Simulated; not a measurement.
# ScInF6: further runs on a relaxed guess, part 3 of 3

Aim: for this structure of ScInF6, compute bands, density of states and charges, tighten the relaxation, compute its phonons and get the carriers' masses.

DFT PBE, scalar-relativistic, plane waves, PAW.

## Step 5: Changed: dispersion d3bj

input.yaml reads:

```yaml
crystal:
  lattice:
    - [0.0, 4.1254731245, 4.1254731245]
    - [4.1254731245, 0.0, 4.1254731245]
    - [4.1254731245, 4.1254731245, 0.0]
  atoms:
    - { symbol: Sc, position: [0.5, 0.5, 0.5] }
    - { symbol: In, position: [0.0, 0.0, 0.0] }
    - { symbol: F, position: [0.7458092194, 0.2541907806, 0.2541907806] }
    - { symbol: F, position: [0.2541907806, 0.7458092194, 0.7458092194] }
    - { symbol: F, position: [0.2541907806, 0.7458092194, 0.2541907806] }
    - { symbol: F, position: [0.7458092194, 0.2541907806, 0.7458092194] }
    - { symbol: F, position: [0.2541907806, 0.2541907806, 0.7458092194] }
    - { symbol: F, position: [0.7458092194, 0.7458092194, 0.2541907806] }
basis:
  ecutwfc: 420
kpoints:
  mp_grid: { grid: [6, 6, 6] }
hamiltonian:
  xc: pbe
  dispersion: d3bj
scf:
  occupations: { method: fixed }
output:
  forces: true
  eigenvalues: true
  stress: true
```

Run with:

```console
> dft run input.yaml --threads 1 --pin off --max-ram 2048MiB --backend cpu --events-out ev --progress --plain --runs-dir out
```

Standard output, shortened:

```text
Warning: RAYON_NUM_THREADS=1 ignored (pool sized by the plan → 1); use --threads N
[...]
Pseudopotentials: kind: paw
Pseudopotential: Sc, paw, valence charge 11, recommended cutoff 420 eV (normal), Sc.paw
Pseudopotential: In, paw, valence charge 13, recommended cutoff 420 eV (normal), In.paw
Pseudopotential: F, paw, valence charge 7, recommended cutoff 420 eV (normal), F.paw
Functional definition: PBE
[...]
Crystal: 8 atoms, lattice volume = 140.427 Å³
[...]
  atom   5  F     -0.00000000     0.00004152    -0.00000000
  atom   6  F      0.00000000    -0.00004152    -0.00000000
  atom   7  F     -0.00000000     0.00000000     0.00004152
  atom   8  F     -0.00000000    -0.00000000    -0.00004152
[...]
--- Stress (GPa, compression-positive) ---
       -0.872587       0.000000       0.000000
       -0.000000      -0.872587      -0.000000
       -0.000000      -0.000000      -0.872587
  P = ⅓ Tr σ = -0.8726 GPa (-8.726 kbar)
--- Band table (eV; the first three rows and the last of 16) ---
[...]
```

Wall time 4.8 s (1 thread of Arm Neoverse V1, shared host); peak memory 0.41 GiB.

```csv
run,ending,energy change,pressure (GPa),gap (eV),force (eV/Å),cycles,time
step 4,converged,0,0.0,5.75,0.00,23,23 s
variant,converged,-85.8 meV/atom (offset of the dispersion model),-0.9,5.75,0.00,6,4.8 s
```

Changing the dispersion term moves the energy by -85.8 meV/atom, and the pressure goes from 0.0 to -0.9 GPa. The dispersion term adds attraction between atoms and pulls the pressure down.

## Step 6: Phonon dispersion

input.yaml reads:

```yaml
crystal:
  lattice:
    - [0.0, 4.1254731245, 4.1254731245]
    - [4.1254731245, 0.0, 4.1254731245]
    - [4.1254731245, 4.1254731245, 0.0]
  atoms:
    - { symbol: Sc, position: [0.5, 0.5, 0.5] }
    - { symbol: In, position: [0.0, 0.0, 0.0] }
    - { symbol: F, position: [0.7458092194, 0.2541907806, 0.2541907806] }
    - { symbol: F, position: [0.2541907806, 0.7458092194, 0.7458092194] }
    - { symbol: F, position: [0.2541907806, 0.7458092194, 0.2541907806] }
    - { symbol: F, position: [0.7458092194, 0.2541907806, 0.7458092194] }
    - { symbol: F, position: [0.2541907806, 0.2541907806, 0.7458092194] }
    - { symbol: F, position: [0.7458092194, 0.7458092194, 0.2541907806] }
basis:
  ecutwfc: 420
kpoints:
  mp_grid: { grid: [6, 6, 6] }
hamiltonian:
  xc: pbe
scf:
  occupations: { method: fixed }
output:
  eigenvalues: true
phonons:
  method: dfpt
  dielectric: true
  rigid_motions: translations
  eigenvectors: true
  qmesh: [2, 2, 2]
  temperatures: { t_max: 1000, t_step: 100 }
  qpath:
    path:
      - [[0.0, 0.0, 0.0], [0.5, 0.0, 0.5], [0.625, 0.25, 0.625]]
      - [[0.375, 0.375, 0.75], [0.0, 0.0, 0.0], [0.5, 0.5, 0.5], [0.5, 0.25, 0.75], [0.5, 0.0, 0.5]]
    npoints: 8
```

Run with:

```console
> dft run input.yaml --threads 1 --pin off --max-ram 2048MiB --backend cpu --events-out ev --progress --plain --runs-dir out
```

Standard output:

```text
Warning: phonons: the dynamical matrix that this run interpolates holds no multipole term above the dipole-dipole one, and a site of this crystal is no centre of inversion, so its interpolated transverse optical and acoustic branches and sound speeds can stay off near Gamma, and the density of states and the thermodynamics with them. What a run solves at a wave vector of phonons.qpoints, Gamma apart, where the deck admits one, is free of this, and under fd what a larger phonons.supercell samples
Warning: RAYON_NUM_THREADS=1 ignored (pool sized by the plan → 1); use --threads N
[... 10 set-up lines as earlier in the session ...]
Crystal: 8 atoms, lattice volume = 140.427 Å³
Basis set: ecut = 420 eV, 2733 PW (Γ), exchange–correlation on 80×80×80 points (8 copies of the dense FFT grid, shifted against one another)
Bands: 41, of which v1, the nominal top of the filled ones, is band 33 counted from 1 (32 counted from 0)
[... 1 set-up line as earlier in the session ...]
k-points: 68 of 216 (irreducible under 2 space group operations, time reversal used)
[... 10 set-up lines as earlier in the session ...]
SCF iter   1: F=—  HF=-12593.054794 eV  |F-HF|=—  |Δ(HF+E_count)|=         —  Δρ=9.99e-4  dr2=7.21e-4  ethr=1.77e-3  ⟨swp⟩=4.7  Hψ=9953  notcnv=0  defer=272
preconditioner: auto → Resta (q_TF=auto, 2.406 Å⁻¹)  ε∞=3.3  [insulator: Δε(μ)=5.744 eV  Ē_g=16.665 eV  n_scr=26 (ndim 8)  ℏωp=25.1 eV  f_vac=0.311  ε∞_Penn≈3.3]
SCF iter   2: F=—  HF=-12593.055592 eV  |F-HF|=—  |Δ(HF+E_count)|=   7.99e-4  Δρ=5.61e-4  dr2=1.61e-4  ethr=1.09e-6  ⟨swp⟩=2.1  Hψ=4991  notcnv=0  defer=406
SCF iter   3: F=—  HF=-12593.055579 eV  |F-HF|=—  |Δ(HF+E_count)|=   1.38e-5  Δρ=2.46e-4  dr2=5.79e-5  ethr=2.44e-7  ⟨swp⟩=2.2  Hψ=4359  notcnv=0  defer=406
SCF iter   4: F=—  HF=-12593.055528 eV  |F-HF|=—  |Δ(HF+E_count)|=   5.10e-5  Δρ=3.70e-5  dr2=1.61e-6  ethr=8.77e-8  ⟨swp⟩=2.0  Hψ=3755  notcnv=0  defer=272
SCF iter   5: F=—  HF=-12593.055525 eV  |F-HF|=—  |Δ(HF+E_count)|=   2.81e-6  Δρ=1.18e-5  dr2=1.81e-7  ethr=2.43e-9  ⟨swp⟩=2.9  Hψ=5484  notcnv=0  defer=272
SCF iter   6: F=—  HF=-12593.055525 eV  |F-HF|=—  |Δ(HF+E_count)|=   1.17e-7  Δρ=1.78e-6  dr2=5.02e-9  ethr=2.74e-10  ⟨swp⟩=2.0  Hψ=3688  notcnv=0  defer=272
SCF iter   7: F=—  HF=-12593.055525 eV  |F-HF|=—  |Δ(HF+E_count)|=   4.47e-9  Δρ=6.32e-7  dr2=5.93e-10  ethr=7.61e-12  ⟨swp⟩=2.1  Hψ=4579  notcnv=0  defer=272
SCF iter   8: F=-12593.055525 eV  HF=-12593.055525 eV  |F-HF|=1.53e-10  |Δ(HF+E_count)|=  7.53e-10  Δρ=1.43e-7  dr2=4.00e-11  ethr=1.00e-12  ⟨swp⟩=12.9  Hψ=16517  notcnv=0
SCF 1 converged in 8 iterations: F = -12593.055525 eV  dr2 = 4.00e-11
NSCF: frozen V_eff on 3 k-points
DFPT response loops at Γ: preconditioner auto → none (the input reference at scf.mixing.eps_inf says where Resta's filter doesn't serve); β = 0.50; Broyden in place of MSR1
the response loops of the zone centre start from zero, take more passes and end by a threshold: the memory limit or budget leaves too little room for the subspace of the ground state's own states beside the solves, or none could be made (phonons.method)
NSCF: frozen V_eff on 16 k-points
NSCF: frozen V_eff on 224 k-points
DFPT response loops at q = (0, 0, -0.5) (fractional): mixed as the last ones told, above
phonons.qmesh, q = [0.0000, 0.0000, -0.5000]: its response loops start from zero, take more passes and end by a threshold: the memory limit or budget leaves too little room for the subspace of the ground state's own states beside the solves, or none could be made (phonons.method)
NSCF: frozen V_eff on 136 k-points
DFPT response loops at q = (0, -0.5, -0.5) (fractional): mixed as the last ones told, above
```

Run time: 18 min. Hardware: 1 thread of Arm Neoverse V1, shared host.

It was stopped at the time limit.

## Step 7: Zone-centre modes

input.yaml, as its differences from that of step 6:

```diff
@@ -29,8 +29 @@
   eigenvectors: true
-  qmesh: [2, 2, 2]
-  temperatures: { t_max: 1000, t_step: 100 }
-  qpath:
-    path:
-      - [[0.0, 0.0, 0.0], [0.5, 0.0, 0.5], [0.625, 0.25, 0.625]]
-      - [[0.375, 0.375, 0.75], [0.0, 0.0, 0.0], [0.5, 0.5, 0.5], [0.5, 0.25, 0.75], [0.5, 0.0, 0.5]]
-    npoints: 8
```

Run with:

```console
> dft run input.yaml --threads 1 --pin off --max-ram 2048MiB --backend cpu --events-out ev --progress --plain --runs-dir out
```

Standard output:

```text
Warning: RAYON_NUM_THREADS=1 ignored (pool sized by the plan → 1); use --threads N
[... 10 set-up lines as earlier in the session ...]
Crystal: 8 atoms, lattice volume = 140.427 Å³
Basis set: ecut = 420 eV, 2733 PW (Γ), exchange–correlation on 80×80×80 points (8 copies of the dense FFT grid, shifted against one another)
Bands: 41, of which v1, the nominal top of the filled ones, is band 33 counted from 1 (32 counted from 0)
[... 1 set-up line as earlier in the session ...]
k-points: 68 of 216 (irreducible under 2 space group operations, time reversal used)
[... 10 set-up lines as earlier in the session ...]
SCF iter   1: F=—  HF=-12593.054794 eV  |F-HF|=—  |Δ(HF+E_count)|=         —  Δρ=9.99e-4  dr2=7.21e-4  ethr=1.77e-3  ⟨swp⟩=4.7  Hψ=9953  notcnv=0  defer=272
preconditioner: auto → Resta (q_TF=auto, 2.406 Å⁻¹)  ε∞=3.3  [insulator: Δε(μ)=5.744 eV  Ē_g=16.665 eV  n_scr=26 (ndim 8)  ℏωp=25.1 eV  f_vac=0.311  ε∞_Penn≈3.3]
SCF iter   2: F=—  HF=-12593.055592 eV  |F-HF|=—  |Δ(HF+E_count)|=   7.99e-4  Δρ=5.61e-4  dr2=1.61e-4  ethr=1.09e-6  ⟨swp⟩=2.1  Hψ=4991  notcnv=0  defer=406
SCF iter   3: F=—  HF=-12593.055579 eV  |F-HF|=—  |Δ(HF+E_count)|=   1.38e-5  Δρ=2.46e-4  dr2=5.79e-5  ethr=2.44e-7  ⟨swp⟩=2.2  Hψ=4359  notcnv=0  defer=406
SCF iter   4: F=—  HF=-12593.055528 eV  |F-HF|=—  |Δ(HF+E_count)|=   5.10e-5  Δρ=3.70e-5  dr2=1.61e-6  ethr=8.77e-8  ⟨swp⟩=2.0  Hψ=3755  notcnv=0  defer=272
SCF iter   5: F=—  HF=-12593.055525 eV  |F-HF|=—  |Δ(HF+E_count)|=   2.81e-6  Δρ=1.18e-5  dr2=1.81e-7  ethr=2.43e-9  ⟨swp⟩=2.9  Hψ=5484  notcnv=0  defer=272
SCF iter   6: F=—  HF=-12593.055525 eV  |F-HF|=—  |Δ(HF+E_count)|=   1.17e-7  Δρ=1.78e-6  dr2=5.02e-9  ethr=2.74e-10  ⟨swp⟩=2.0  Hψ=3688  notcnv=0  defer=272
SCF iter   7: F=—  HF=-12593.055525 eV  |F-HF|=—  |Δ(HF+E_count)|=   4.47e-9  Δρ=6.32e-7  dr2=5.93e-10  ethr=7.61e-12  ⟨swp⟩=2.1  Hψ=4579  notcnv=0  defer=272
SCF iter   8: F=-12593.055525 eV  HF=-12593.055525 eV  |F-HF|=1.53e-10  |Δ(HF+E_count)|=  7.53e-10  Δρ=1.43e-7  dr2=4.00e-11  ethr=1.00e-12  ⟨swp⟩=12.9  Hψ=16517  notcnv=0
SCF 1 converged in 8 iterations: F = -12593.055525 eV  dr2 = 4.00e-11
NSCF: frozen V_eff on 3 k-points
DFPT response loops at Γ: preconditioner auto → none (the input reference at scf.mixing.eps_inf says where Resta's filter doesn't serve); β = 0.50; Broyden in place of MSR1
the response loops of the zone centre start from zero, take more passes and end by a threshold: the memory limit or budget leaves too little room for the subspace of the ground state's own states beside the solves, or none could be made (phonons.method)
```

Run time: 6 min. Hardware: 1 thread of Arm Neoverse V1, shared host.

Time ran out before the run ended; nothing from it is used below.

## Step 8: Seeking the band edges over the whole zone

input.yaml reads:

```yaml
crystal:
  lattice:
    - [0.0, 4.1250198071, 4.1250198071]
    - [4.1250198071, 0.0, 4.1250198071]
    - [4.1250198071, 4.1250198071, 0.0]
  atoms:
    - { symbol: Sc, position: [0.5, 0.5, 0.5] }
    - { symbol: In, position: [0.0, 0.0, 0.0] }
    - { symbol: F, position: [0.7457957339, 0.2542042661, 0.2542042661] }
    - { symbol: F, position: [0.2542042661, 0.7457957339, 0.7457957339] }
    - { symbol: F, position: [0.2542042661, 0.7457957339, 0.2542042661] }
    - { symbol: F, position: [0.7457957339, 0.2542042661, 0.7457957339] }
    - { symbol: F, position: [0.2542042661, 0.2542042661, 0.7457957339] }
    - { symbol: F, position: [0.7457957339, 0.7457957339, 0.2542042661] }
basis:
  ecutwfc: 420
kpoints:
  mp_grid: { grid: [6, 6, 6] }
  band_path: { path: [VBM, CBM], npoints: 2 }
hamiltonian:
  xc: pbe
scf:
  occupations: { method: gaussian, width: 0.02 }
output:
  forces: false
  stress: false
  eigenvalues: true
checkpoint:
  read: start.run
  write: ck
  compress: false
  write_wavefunctions: false
  write_every: 100000
```

Run with:

```console
> dft run input.yaml --threads 1 --pin off --max-ram 2048MiB --backend cpu --events-out ev --progress --plain --runs-dir out
```

Standard output, shortened:

```text
Warning: checkpoint.read: basis.xc_grid differs: saved 2, current 1 (points along each axis for each point of the dense box; where the key is left out runs that use forces, runs that use the stress, dielectric runs by a finite field, finite-displacement phonons, runs of [...]
Warning: RAYON_NUM_THREADS=1 ignored (pool sized by the plan → 1); use --threads N
[...]
[... 3 set-up lines as earlier in the session ...]
[...]
SCF iter   2: F=-12593.055647 eV  HF=-12593.055647 eV  |F-HF|=1.81e-8  |Δ(HF+E_count)|=   6.01e-8  Δρ=3.25e-6  dr2=1.25e-8  ethr=6.69e-11  ⟨swp⟩=5.2  Hψ=1879  notcnv=0
[...]
NSCF: frozen V_eff on 16 k-points
NSCF: frozen V_eff on 16 k-points
NSCF: frozen V_eff on 16 k-points
NSCF: frozen V_eff on 9 k-points
NSCF: frozen V_eff on 2 k-points
NSCF: frozen V_eff on 2 k-points
NSCF: frozen V_eff on 2 k-points
NSCF: frozen V_eff on 2 k-points
NSCF: frozen V_eff on 3 k-points
SCF converged after 2 iterations
Free energy (F): -12593.055647 eV
[...]
E sigma→0 (E₀):  -12593.055647 eV
Fermi energy:    2.306443 eV
[...]
--- Band table (eV; the first three rows and the last of 16) ---
[...]
```

Wall time 12 s (1 thread of Arm Neoverse V1, shared host); peak memory 0.39 GiB.

start.run is the saved state of the run that this one goes on from.

## Step 9: Eigenvalues a small step from each edge

input.yaml, as its differences from that of step 8:

```diff
@@ -18,3 +18,2 @@
   mp_grid: { grid: [6, 6, 6] }
-  band_path: { path: [VBM, CBM], npoints: 2 }
 hamiltonian:
@@ -27,2 +26,35 @@
   eigenvalues: true
+  eigenstates:
+    kpoints:
+      - [0.0, 0.0, 0.0]
+      - [0.0, 0.013130346, 0.013130346]
+      - [0.0, -0.013130346, -0.013130346]
+      - [0.013130346, 0.0, 0.013130346]
+      - [-0.013130346, 0.0, -0.013130346]
+      - [0.013130346, 0.013130346, 0.0]
+      - [-0.013130346, -0.013130346, 0.0]
+      - [0.009284557, 0.009284557, 0.018569113]
+      - [-0.009284557, -0.009284557, -0.018569113]
+      - [0.009284557, 0.018569113, 0.009284557]
+      - [-0.009284557, -0.018569113, -0.009284557]
+      - [0.018569113, 0.009284557, 0.009284557]
+      - [-0.018569113, -0.009284557, -0.009284557]
+      - [0.015161617, 0.015161617, 0.015161617]
+      - [-0.015161617, -0.015161617, -0.015161617]
+      - [0.0, 0.0, 0.0]
+      - [0.0, 0.013130346, 0.013130346]
+      - [0.0, -0.013130346, -0.013130346]
+      - [0.013130346, 0.0, 0.013130346]
+      - [-0.013130346, 0.0, -0.013130346]
+      - [0.013130346, 0.013130346, 0.0]
+      - [-0.013130346, -0.013130346, 0.0]
+      - [0.009284557, 0.009284557, 0.018569113]
+      - [-0.009284557, -0.009284557, -0.018569113]
+      - [0.009284557, 0.018569113, 0.009284557]
+      - [-0.009284557, -0.018569113, -0.009284557]
+      - [0.018569113, 0.009284557, 0.009284557]
+      - [-0.018569113, -0.009284557, -0.009284557]
+      - [0.015161617, 0.015161617, 0.015161617]
+      - [-0.015161617, -0.015161617, -0.015161617]
+    e_range: [-7.246226, 7.246226]
 checkpoint:
```

Run with:

```console
> dft run input.yaml --threads 1 --pin off --max-ram 2048MiB --backend cpu --events-out ev --progress --plain --runs-dir out
```

Standard output:

```text
Warning: checkpoint.read: basis.xc_grid differs: saved 2, current 1 (points along each axis for each point of the dense box; where the key is left out runs that use forces, runs that use the stress, dielectric runs by a finite field, finite-displacement phonons, runs of phonons.displacement_patterns under a GGA or a meta-GGA, phonons by method: dfpt, dielectric runs by the response, runs on support functions, runs on PAW files under a meta-GGA or a hybrid on one, runs at kind: all_electron or under a hybrid on a GGA, runs under a text's formulas of a gradient, and runs on PAW files that evaluate rPW86 or Becke's exchange or LYP's correlation can take a finer level, which can go by the root key accuracy; a number is taken as typed: the saved number, typed, holds this deck to the state's level, where the deck is accepted there); the SCF iterates at this deck's level from the saved density; a trajectory continued from that state goes on on another energy surface; basis.xc_grid: 2, typed and accepted, keeps it on the saved one
Warning: RAYON_NUM_THREADS=1 ignored (pool sized by the plan → 1); use --threads N
[... 10 set-up lines as earlier in the session ...]
Crystal: 8 atoms, lattice volume = 140.381 Å³
Basis set: ecut = 420 eV, 2733 PW (Γ)
Bands: 41, of which v1, the nominal top of the filled ones, is band 33 counted from 1 (32 counted from 0)
[... 2 set-up lines as earlier in the session ...]
k-points: 16 of 216
[... 7 set-up lines as earlier in the session ...]
Initial density: read from a saved state, or passed on in memory by an earlier SCF of this step, an earlier step, the calling program or the single point that the run made first
[... 2 set-up lines as earlier in the session ...]
iter 1 solved again at ethr=2.38e-8 eV; its pass at ethr=3.10e-3 eV (dr2=1.57e-5 eV) is discarded
SCF iter   1: F=—  HF=-12593.055647 eV  |F-HF|=—  |Δ(HF+E_count)|=         —  Δρ=6.15e-6  dr2=4.41e-8  ethr=2.38e-8  ⟨swp⟩=3.9  Hψ=4342  notcnv=0
preconditioner: auto → Resta (q_TF=auto, 2.406 Å⁻¹)  ε∞=3.3  [insulator: Δε(μ)=5.746 eV  Ē_g=16.652 eV  σ=0.020 eV  W_gap=1.00  n_scr=26 (ndim 8)  ℏωp=25.1 eV  f_vac=0.313  D(μ)=0.00/eV (n_scr^D=0)  ε∞_Penn≈3.3]
SCF iter   2: F=-12593.055647 eV  HF=-12593.055647 eV  |F-HF|=1.81e-8  |Δ(HF+E_count)|=   6.01e-8  Δρ=3.25e-6  dr2=1.25e-8  ethr=6.69e-11  ⟨swp⟩=5.2  Hψ=1879  notcnv=0
SCF 1 converged in 2 iterations: F = -12593.055647 eV  dr2 = 1.25e-8
NSCF: frozen V_eff on 30 k-points
SCF converged after 2 iterations
Free energy (F): -12593.055647 eV
Harris-Foulkes:  -12593.055647 eV  (|F-HF|=1.81e-8)
Internal energy: -12593.055647 eV  (E = F + TS)
E sigma→0 (E₀):  -12593.055647 eV
Fermi energy:    2.306443 eV
--- Per-component energies (eV) ---
  E_band       = -669.155471
  E_kinetic    = 1743.626040
  E_local      = -7266.201274  (includes V_loc(G=0)·N_el)
  E_nonlocal   = 890.285163
  E_hartree    = 2813.675644
  E_xc         = -795.133838
  E_vxc        = -838.144304  (∫ρ·V_xc dr)
  E_paw        = -6320.709650  (= ΣΔE_a)
  E_vpaw       = -826.089103  (= ΣTr[D̂ρ^β])
  E_aug_tail   = 0.012545  (compensation charges beyond the density's cutoff)
  E_ewald      = -3658.610277
  E_smearing   = -0.000000  (= −TS)
  E_closure    = 0.000000  (closes the sum)
  Σ components = -12593.055647   (vs F -12593.055647, Δ=0.00e0)
--- Band table (eV; the first three rows and the last of 16) ---
  k-point 0: bands = ["-46.7374", "-25.5580", "-25.5580", "-25.5580", "-20.6622", "-20.3599", "-20.3599", "-19.9668", "-19.9668", "-19.9668", "-11.2379", "-11.2379", "-11.2151", "-11.2151", "-11.2151", "-5.0408", "-2.9676", "-2.9676", "-2.9676", "-2.2266", "-2.2266", "-2.2266", "-2.2011", "-2.2011", "-1.1356", "-1.1356", "-1.1356", "-1.0787", "-1.0787", "-1.0787", "-0.5667", "-0.5667", "-0.5667", "5.1795", "6.3326", "6.3326", "6.3326", "8.5198", "8.5198", "9.4951", "11.2256"]
  k-point 1: bands = ["-46.7374", "-25.5592", "-25.5581", "-25.5581", "-20.6221", "-20.3479", "-20.3479", "-20.0098", "-19.9806", "-19.9806", "-11.2271", "-11.2271", "-11.2147", "-11.2145", "-11.2145", "-4.9276", "-3.1486", "-3.1486", "-3.0795", "-2.1931", "-2.1759", "-2.1759", "-2.0082", "-2.0082", "-1.2667", "-1.1523", "-1.1523", "-1.0726", "-1.0726", "-1.0462", "-0.6267", "-0.6267", "-0.6023", "5.4191", "6.3252", "6.3406", "6.3406", "8.3920", "8.3920", "9.3641", "10.9865"]
  k-point 2: bands = ["-46.7374", "-25.5617", "-25.5583", "-25.5583", "-20.5175", "-20.3206", "-20.3206", "-20.1202", "-20.0116", "-20.0116", "-11.2139", "-11.2136", "-11.2136", "-11.2051", "-11.2051", "-4.6381", "-3.3960", "-3.3960", "-3.3640", "-2.1189", "-2.0483", "-2.0483", "-1.7332", "-1.7332", "-1.5254", "-1.2712", "-1.2712", "-0.9779", "-0.9779", "-0.9567", "-0.7735", "-0.7735", "-0.6984", "5.9564", "6.3104", "6.3550", "6.3550", "8.1680", "8.1680", "9.0125", "10.5510"]
  k-point 15: bands = ["-46.7374", "-25.5596", "-25.5590", "-25.5587", "-20.5141", "-20.4561", "-20.3318", "-20.0417", "-19.9742", "-19.9720", "-11.2528", "-11.2174", "-11.2144", "-11.2122", "-11.2112", "-4.8601", "-3.3679", "-2.7937", "-2.7262", "-2.2186", "-2.1686", "-1.9348", "-1.8146", "-1.6363", "-1.4837", "-1.4335", "-1.3518", "-1.1889", "-1.1539", "-1.1324", "-1.0737", "-0.9008", "-0.6654", "5.4953", "6.3492", "6.3884", "6.4200", "8.2811", "9.2532", "9.4663", "10.0230"]
```

Run time: 10 s. Hardware: 1 thread of Arm Neoverse V1, shared host; peak memory 0.39 GiB.

The search puts the valence top at k = (0.000, 0.000, 0.000) and the conduction bottom at (0.000, 0.000, 0.000), 5.75 eV apart.

Curvature masses (electron masses; step 0.02 1/Å; n/a where the band is flat or the point is no extremum):

```csv
carrier,band,x,y,z,[110],[101],[011],[111]
hole,33,n/a,n/a,n/a,6.65,6.65,6.65,5.03
hole,32,2.29,2.29,2.29,3.45,3.45,3.45,2.95
hole,31,2.29,2.29,2.29,2.29,2.29,2.29,2.95
electron,34,0.72,0.72,0.72,0.72,0.72,0.72,0.72
```

Spin-orbit coupling is left out. With atoms this heavy it splits and remixes the bands at the edges, so these masses, of holes above all, would change.

## Step 10: Outcome

What follows sums up all 3 parts.

| quantity | value |
| --- | --- |
| gap | 5.75 eV, direct on the path |
| Bader charges | Sc +2.23, In +2.18, F -0.74 e |
| gap over the zone | 5.75 eV, direct |
| valence top, conduction bottom (fractional k) | (0.000, 0.000, 0.000), (0.000, 0.000, 0.000) |
| hole masses | 2.29 to 6.65 m0 along the directions sampled, bands without a fitted extremum left out |
| electron masses | 0.72 to 0.72 m0 along the directions sampled |

In words: The gap is 5.75 eV, with the valence top at Γ and the conduction bottom at Γ on the path. Of the projected weight, the top eV of the valence band is F 2p (99 %), and the lowest eV of the conduction band In 5s (54 %) and Sc 3d (17 %). Bader charges of up to 2.2 e point to largely ionic bonding. ELF agrees: its highest values form a closed shell around F. Electron masses come out at 0.72 and hole masses at 2.29 to 6.65 m0. These cover the sampled directions only, and leave out those where a band is flat or has no extremum.
